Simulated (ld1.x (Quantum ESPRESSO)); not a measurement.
**Zn: generating and testing a TM potential**

Task: generate the file, and judge it by its errors in other configurations, its logarithmic derivatives, its ghosts and its cutoff.

The numbers are computed with ld1.x (Quantum ESPRESSO) 7.5 (PBE, scalar-relativistic, spin-unpolarised reference atom).

**1. The atom and the settings**

The settings as typed:

```json
{
  "element": "zinc (Zn, Z = 30)",
  "type": "norm-conserving Troullier–Martins (Kleinman–Bylander form)",
  "frozen core": "[Ar]",
  "valence charge": "12",
  "reference configuration": "3d10 4s0 4p0 (charge +2)",
  "partial waves": "4p (bound, empty): rc 2.50 bohr; 3d (bound): rc 1.35 bohr; 4s (bound, empty): rc 2.00 bohr",
  "local potential": "the s channel",
  "core correction": "not asked for"
}
```

The outer shells as boxes (Hund's rule for the drawing; the calculation is spin-unpolarised):

```
[Ar] core
3d [↑↓][↑↓][↑↓][↑↓][↑↓]
4s [  ]
4p [  ][  ][  ]
```

**2. The generation run**

Zn.in reads:

```
 &input
   title='Zn', zed=30., rel=1, dft='PBE', iswitch=3,
   config='[Ar] 3d10 4s0 4p0',
   nld=3, rlderiv=2.70, eminld=-4.0, emaxld=5.0, deld=0.02
 /
 &inputp
   pseudotype=2, tm=.true., lloc=0,
   nlcc=.false.,
   file_pseudopw='Zn.UPF', file_wfcaegen='ae.wfc', file_wfcncgen='nc.wfc', file_beta='beta', file_chi='chi'
 /
3
4P  2  1   0.00   0.00  2.50  2.50  0.0
3D  3  2  10.00   0.00  1.35  1.35  0.0
4S  1  0   0.00   0.00  2.00  2.00  0.0
 &test
   configts(1)='3d10 4s0 4p0'
 /
```

Started as:

```bash
$ ld1.x < Zn.in > Zn.out
```

The output, Zn.out (without the banner and most projector matrices):

```text
     Program LD1 v.7.5
     --------------------------- All-electron run ----------------------------

     Zn
     scalar relativistic calculation

     atomic number is 30.00
     dft =PBE   lsd =0 sic =0 latt =0  beta=0.20 tr2=1.0E-14
     Exchange-correlation= PBE
                           (   1   4   3   4   0   0   0)
     mesh =1201 r(mesh) =  99.36527 a.u. xmin = -7.00 dx = 0.01250
     1 Ry =  13.60569312 eV, c = 137.03599908

     n l     nl                  e(Ry)          e(Ha)          e(eV)
     1 0     1S 1( 2.00)      -701.6752      -350.8376     -9546.7768
     2 0     2S 1( 2.00)       -86.6442       -43.3221     -1178.8539
     2 1     2P 1( 6.00)       -75.3062       -37.6531     -1024.5927
     3 0     3S 1( 2.00)       -11.0331        -5.5166      -150.1132
     3 1     3P 1( 6.00)        -7.6665        -3.8332      -104.3080
     3 2     3D 1(10.00)        -2.2679        -1.1339       -30.8560
     4 0     4S 1( 0.00)        -1.6926        -0.8463       -23.0292
     4 1     4P 1( 0.00)        -1.1508        -0.5754       -15.6578

     final scf error:  5.9E-15 reached in  30 iterations

     Etot =   -3589.958585 Ry,   -1794.979293 Ha,  -48843.874834 eV

     Ekin =    3647.173216 Ry,    1823.586608 Ha,   49622.319549 eV
     Encl =   -8608.324907 Ry,   -4304.162454 Ha, -117122.226993 eV
     Eh   =    1513.352001 Ry,     756.676000 Ha,   20590.202907 eV
     Exc  =    -142.158895 Ry,     -71.079447 Ha,   -1934.170296 eV

     normalization and overlap integrals

     s(1S/1S) =  1.000000  <r> =   0.0503  <r2> =    0.0034  r(max) =   0.0329
     s(2S/2S) =  1.000000  <r> =   0.2262  <r2> =    0.0604  r(max) =   0.1894
     s(2P/2P) =  1.000000  <r> =   0.1983  <r2> =    0.0482  r(max) =   0.1513
     s(3S/3S) =  1.000000  <r> =   0.6817  <r2> =    0.5371  r(max) =   0.5908
     s(3P/3P) =  1.000000  <r> =   0.7139  <r2> =    0.6021  r(max) =   0.5908
     s(3D/3D) =  1.000000  <r> =   0.8803  <r2> =    1.0203  r(max) =   0.5691
     s(4S/4S) =  1.000000  <r> =   2.2177  <r2> =    5.5983  r(max) =   1.8895
     s(4P/4P) =  1.000000  <r> =   2.6963  <r2> =    8.3110  r(max) =   2.3078

     ------------------------ End of All-electron run ------------------------

     --------------------- Generating NC pseudopotential ---------------------

      Generating local pot.: lloc=0, matching radius rcloc =   2.0000

      Wfc   4P  rcut= 2.519  Using Troullier-Martins method

      Wfc   3D  rcut= 1.348  Using Troullier-Martins method

     ------------------- End of pseudopotential generation -------------------

     [... the all-electron block is printed once more ...]


     Computing logarithmic derivative in   2.69817
     Computing logarithmic derivative in   2.69817
     Computing the partial wave expansion
       no projector for channel:   0
     R is outside the sphere for l=    1 j= 0.00
     R is outside the sphere for l=    2 j= 0.00

     ---------------------- Testing the pseudopotential ----------------------

     Zn
     scalar relativistic calculation

     atomic number is 30.00   valence charge is 12.00
     dft =PBE   lsd =0 sic =0 latt =0  beta=0.20 tr2=1.0E-14
     mesh =1201 r(mesh) =  99.36527 xmin = -7.00 dx = 0.01250

     n l     nl             e AE (Ry)        e PS (Ry)    De AE-PS (Ry)
     3 2     3D   1(10.00)       -2.26787       -2.26788        0.00001
     1 0     4S   1( 0.00)       -1.69262       -1.69262        0.00000
     2 1     4P   1( 0.00)       -1.15083       -1.15083        0.00000

     eps = 6.2E-15  iter =  4

     Etot =   -3589.958585 Ry,   -1794.979293 Ha,  -48843.874834 eV
     Etotps =  -118.635563 Ry,     -59.317782 Ha,   -1614.119069 eV

     Ekin =     166.216323 Ry,      83.108162 Ha,    2261.488286 eV
     Encl =    -174.787463 Ry,     -87.393732 Ha,   -2378.104585 eV
     Ehrt =     100.997420 Ry,      50.498710 Ha,    1374.139909 eV
     Ecxc =     -17.044807 Ry,      -8.522404 Ha,    -231.906415 eV
     Epseu=    -194.017037 Ry,     -97.008518 Ha,   -2639.736264 eV

     ---------------------- End of pseudopotential test ----------------------
```

It took 1.4 s on 1 thread of Neoverse-V1, shared host. (Generation and the later configuration tests together.)

Partial waves on a coarse radial grid (AE all-electron, PS pseudo):

```tsv
r (bohr)	4p AE	4p PS
0.125	0.1641	0.0041
0.250	-0.0122	0.0162
0.375	-0.2078	0.0364
0.500	-0.2787	0.0643
0.625	-0.2440	0.0997
0.750	-0.1502	0.1421
0.875	-0.0321	0.1910
1.000	0.0903	0.2454
1.125	0.2061	0.3039
1.250	0.3102	0.3647
1.375	0.4002	0.4255
1.500	0.4758	0.4838
1.625	0.5372	0.5368
1.750	0.5851	0.5821
1.875	0.6209	0.6182
2.000	0.6456	0.6441
2.125	0.6606	0.6601
2.250	0.6672	0.6670
2.375	0.6662	0.6662
2.500	0.6590	0.6590
2.625	0.6465	0.6465
2.750	0.6296	0.6296
2.875	0.6091	0.6091
3.000	0.5858	0.5858
3.125	0.5605	0.5605
3.250	0.5337	0.5337
```

**3. Transferability test**

Zn.test.in reads:

```
 &input
   title='Zn', zed=30., rel=1, dft='PBE', iswitch=2,
   config='[Ar] 3d10 4s0 4p0'
 /
 &test
   file_pseudo='Zn.UPF', nconf=8,
   configts(1)='3d10 4s0 4p0',
   configts(2)='3d10 4s2 4p0',
   configts(3)='3d10 4s1 4p0',
   configts(4)='3d9 4s0 4p0',
   configts(5)='3d8 4s0 4p0',
   configts(6)='3d9 4s2 4p1',
   configts(7)='3d10 4s1.5 4p0',
   configts(8)='3d10 4s0 4p2'
 /
```

Started as:

```bash
$ ld1.x < Zn.test.in > Zn.test.out
```

Zn.test.out, the pseudopotential blocks, each with the warnings that came before it:

```text
     ---------------------- Testing the pseudopotential ----------------------

     Zn
     scalar relativistic calculation

     atomic number is 30.00   valence charge is 12.00
     dft =PBE   lsd =0 sic =0 latt =0  beta=0.20 tr2=1.0E-14
     mesh =1201 r(mesh) =  99.36527 xmin = -7.00 dx = 0.01250

     n l     nl             e AE (Ry)        e PS (Ry)    De AE-PS (Ry)
     3 2     3D   1(10.00)       -2.26787       -2.26788        0.00001
     1 0     4S   1( 0.00)       -1.69262       -1.69262        0.00000
     2 1     4P   1( 0.00)       -1.15083       -1.15083        0.00000

     eps = 7.9E-15  iter =  8

     Etot =   -3589.958585 Ry,   -1794.979293 Ha,  -48843.874834 eV
     Etotps =  -118.635562 Ry,     -59.317781 Ha,   -1614.119056 eV

     Ekin =     166.216321 Ry,      83.108161 Ha,    2261.488258 eV
     Encl =    -174.787462 Ry,     -87.393731 Ha,   -2378.104574 eV
     Ehrt =     100.997419 Ry,      50.498709 Ha,    1374.139887 eV
     Ecxc =     -17.044807 Ry,      -8.522403 Ha,    -231.906412 eV
     Epseu=    -194.017033 Ry,     -97.008517 Ha,   -2639.736215 eV

     ---------------------- End of pseudopotential test ----------------------

     ---------------------- Testing the pseudopotential ----------------------

     Zn
     [...]
     n l     nl             e AE (Ry)        e PS (Ry)    De AE-PS (Ry)
     3 2     3D   1(10.00)       -0.74529       -0.75504        0.00976  !
     1 0     4S   1( 2.00)       -0.43941       -0.44301        0.00360
     2 1     4P   1( 0.00)       -0.08200       -0.08270        0.00070

     eps = 1.7E-15  iter = 28

     Etot =   -3592.040867 Ry,   -1796.020433 Ha,  -48872.205716 eV
     Etotps =  -120.724941 Ry,     -60.362470 Ha,   -1642.546498 eV
     dEtot_ae =      -2.082281 Ry
     dEtot_ps =      -2.089378 Ry,   Delta E=       0.007097 Ry

     [...]
     ---------------------- End of pseudopotential test ----------------------

     ---------------------- Testing the pseudopotential ----------------------

     Zn
     [...]
     n l     nl             e AE (Ry)        e PS (Ry)    De AE-PS (Ry)
     3 2     3D   1(10.00)       -1.45234       -1.45923        0.00690  !
     1 0     4S   1( 1.00)       -1.02881       -1.03311        0.00430
     2 1     4P   1( 0.00)       -0.57164       -0.57393        0.00229

     eps = 9.1E-15  iter = 29

     Etot =   -3591.314101 Ry,   -1795.657050 Ha,  -48862.317563 eV
     Etotps =  -119.993879 Ry,     -59.996940 Ha,   -1632.599898 eV
     dEtot_ae =      -1.355516 Ry
     dEtot_ps =      -1.358317 Ry,   Delta E=       0.002801 Ry

     [...]
     ---------------------- End of pseudopotential test ----------------------

     ---------------------- Testing the pseudopotential ----------------------

     Zn
     [...]
     n l     nl             e AE (Ry)        e PS (Ry)    De AE-PS (Ry)
     3 2     3D   1( 9.00)       -3.72772       -3.79392        0.06620  !
     1 0     4S   1( 0.00)       -2.61361       -2.60926       -0.00435
     2 1     4P   1( 0.00)       -1.95828       -1.94898       -0.00929  !

     eps = 8.8E-15  iter =  8

     Etot =   -3586.979404 Ry,   -1793.489702 Ha,  -48803.341013 eV
     Etotps =  -115.625649 Ry,     -57.812824 Ha,   -1573.167097 eV
     dEtot_ae =       2.979181 Ry
     dEtot_ps =       3.009913 Ry,   Delta E=      -0.030733 Ry

     [...]
     ---------------------- End of pseudopotential test ----------------------

     Warning: n=3, l=2 expected 0 nodes, found 1
     ---------------------- Testing the pseudopotential ----------------------

     Zn
     [...]
     n l     nl             e AE (Ry)        e PS (Ry)    De AE-PS (Ry)
     3 2     3D   1( 8.00)       -5.39104       -5.53987        0.14883  !
     1 0     4S   1( 0.00)       -3.64200       -3.64570        0.00370
     2 1     4P   1( 0.00)       -2.88474       -2.86510       -0.01963  !

     eps = 1.8E-17  iter =  9

     Etot =   -3582.436132 Ry,   -1791.218066 Ha,  -48741.526649 eV
     Etotps =  -110.974504 Ry,     -55.487252 Ha,   -1509.885045 eV
     dEtot_ae =       7.522453 Ry
     dEtot_ps =       7.661058 Ry,   Delta E=      -0.138606 Ry

     [...]
     ---------------------- End of pseudopotential test ----------------------

     ---------------------- Testing the pseudopotential ----------------------

     Zn
     [...]
     n l     nl             e AE (Ry)        e PS (Ry)    De AE-PS (Ry)
     3 2     3D   1( 9.00)       -1.33743       -1.40739        0.06996  !
     1 0     4S   1( 2.00)       -0.63629       -0.63903        0.00274
     2 1     4P   1( 1.00)       -0.19071       -0.19031       -0.00039

     eps = 1.7E-15  iter = 18

     Etot =   -3591.140966 Ry,   -1795.570483 Ha,  -48859.961944 eV
     Etotps =  -119.787932 Ry,     -59.893966 Ha,   -1629.797846 eV
     dEtot_ae =      -1.182381 Ry
     dEtot_ps =      -1.152370 Ry,   Delta E=      -0.030011 Ry

     [...]
     ---------------------- End of pseudopotential test ----------------------

     ---------------------- Testing the pseudopotential ----------------------

     Zn
     [...]
     n l     nl             e AE (Ry)        e PS (Ry)    De AE-PS (Ry)
     3 2     3D   1(10.00)       -1.08333       -1.09213        0.00880  !
     1 0     4S   1( 1.50)       -0.72323       -0.72758        0.00435
     2 1     4P   1( 0.00)       -0.31180       -0.31356        0.00176

     eps = 9.6E-15  iter = 25

     Etot =   -3591.751244 Ry,   -1795.875622 Ha,  -48868.265197 eV
     Etotps =  -120.433275 Ry,     -60.216637 Ha,   -1638.578177 eV
     dEtot_ae =      -1.792659 Ry
     dEtot_ps =      -1.797712 Ry,   Delta E=       0.005054 Ry

     [...]
     ---------------------- End of pseudopotential test ----------------------

     BEWARE! Errors in PS-KS equations
     ---------------------- Testing the pseudopotential ----------------------

     Zn
     [...]
     n l     nl             e AE (Ry)        e PS (Ry)    De AE-PS (Ry)
     3 2     3D   1(10.00)       -1.04121       -1.04774        0.00654  !
     1 0     4S   1( 0.00)       -0.62419       -0.62638        0.00218
     2 1     4P   1( 2.00)       -0.21038       -0.21115        0.00078

     eps = 9.9E-15  iter = 10

     Etot =   -3591.264871 Ry,   -1795.632436 Ha,  -48861.647761 eV
     Etotps =  -119.944426 Ry,     -59.972213 Ha,   -1631.927052 eV
     dEtot_ae =      -1.306286 Ry
     dEtot_ps =      -1.308864 Ry,   Delta E=       0.002578 Ry

     [...]
     ---------------------- End of pseudopotential test ----------------------
```

1 test gave no usable energy difference (3d10 4s0 4p2).

The tests as a table, with energies relative to 3d10 4s0 4p0. A star marks tests that logged a warning.

```csv
valence configuration,charge,ΔE all-electron (eV),error AE − PS (meV)
3d10 4s2 4p0,0,-28.331,+97
3d10 4s1 4p0,+1,-18.443,+38
3d9 4s0 4p0,+3,40.534,-418
3d8 4s0 4p0 *,+4,102.348,-1886
3d9 4s2 4p1,0,-16.087,-408
3d10 4s1.5 4p0,+0.5,-24.390,+69
```

**4. Does it scatter like the atom?**

Taken from the files of the generation run. The phase is arctan(r·u′/u) with u = r·R, unwrapped, with energies in Ry. A pole is an energy at which the radial function vanishes at the test radius. The pseudo phase is shifted by a multiple of π to meet the all-electron one at the reference energy. Levels narrower than the energy grid can be missing from the poles. The last column is the largest difference on the grid between −1 and +1 Ry.

```tsv
channel	radius (bohr)	reference (Ry)	poles AE	poles PS	window around the reference with phases within 0.05 rad (Ry)	largest difference near zero (rad)
s	2.70	-1.69	-0.72	-0.73	below 1.2	0.024
p	2.70	-1.15	0.31	0.30	below 3.2	0.002
d	2.70	-2.27	-2.23, 2.19	-2.23, 2.96	below -0.7	0.397
```

Phases (rad) along the scan:

```tsv
E (Ry)	d AE	d PS	p AE	p PS
-4.00	1.357	1.358	1.329	1.329
-3.52	1.336	1.337	1.300	1.299
-3.04	1.305	1.306	1.257	1.256
-2.56	1.224	1.227	1.185	1.185
-2.08	-1.773	-1.770	1.043	1.042
-1.60	-1.897	-1.889	0.638	0.637
-1.12	-2.006	-1.987	-0.596	-0.596
-0.64	-2.215	-2.155	-1.267	-1.267
-0.16	-2.796	-2.556	-1.472	-1.473
0.32	-3.886	-3.498	-1.573	-1.574
0.80	-4.373	-4.187	-1.642	-1.644
1.28	-4.557	-4.446	-1.704	-1.707
1.76	-4.653	-4.568	-1.775	-1.778
2.24	-4.719	-4.641	-1.877	-1.879
2.72	-4.772	-4.691	-2.072	-2.070
3.20	-4.825	-4.731	-2.618	-2.575
3.68	-4.890	-4.766	-3.755	-3.664
4.16	-4.987	-4.800	-4.273	-4.224
4.64	-5.185	-4.838	-4.457	-4.425
```

**5. Plane-wave convergence, by spherical Bessel functions**

This step uses the generator's waves and projectors in a separate script. Basis: spherical Bessel functions vanishing at 20 bohr, q² up to the cutoff; potential fixed at the reference.

All-electron valence levels (Ry): 4p -1.1508, 3d -2.2679, 4s -1.6926. The lowest levels of each channel (Ry) by cutoff; the last column sums, over occupied levels, occupation times the distance from the level at 400 Ry. A positive value at high cutoff is not a bound level.

```tsv
cutoff (Ry)	p #1	d #1	s #1	f #1	Σ f·Δε (mRy)
8	-1.1456	-0.5997	-1.6707	-0.2659	16681.9
18	-1.1507	-0.6023	-1.6880	-0.2660	16656.0
35	-1.1508	-0.6186	-1.6924	-0.2660	16493.3
55	-1.1508	-0.9034	-1.6926	-0.2660	13645.1
80	-1.1508	-1.8631	-1.6926	-0.2660	4048.0
120	-1.1508	-2.2536	-1.6926	-0.2660	143.0
160	-1.1508	-2.2674	-1.6926	-0.2660	5.3
200	-1.1508	-2.2675	-1.6926	-0.2660	4.2
260	-1.1508	-2.2678	-1.6926	-0.2660	1.0
350	-1.1508	-2.2679	-1.6926	-0.2660	0.0
400	-1.1508	-2.2679	-1.6926	-0.2660	0.0
```

The sum stays within 10 mRy from 160 Ry and within 1 mRy from 260 Ry. The sum leaves out empty levels, which can need more. Ghost test: no level below the all-electron spectrum of its channel (p, d, s, f tested).

**6. What came out**

| quantity | value |
| --- | --- |
| cutoffs for 10 and 1 mRy, occupied levels | 160 Ry and 260 Ry |
| bound ghosts | none found |
| largest test error (AE − PS) | -1886 meV, for 3d8 4s0 4p0 (one of 2 tests with a warning) (1 test unsolved) |
| largest phase difference near zero energy, channels read | 0.397 rad |

The worst unpolarised test, 3d8 4s0 4p0, is off by 1886 meV on 102.3 eV; by total energies transferability rates as poor. That test lies far up in energy; among those under 40 eV, nearer to bonding, the largest error is 408 meV. Of the tests 1 gave no usable energy difference, which is a warning in itself. By its cutoff, 160 Ry for the looser tolerance, it is very hard. The Bessel-basis test finds no level below the valence levels. Near zero energy the largest phase difference among the channels read is 0.40 rad, in the d channel.
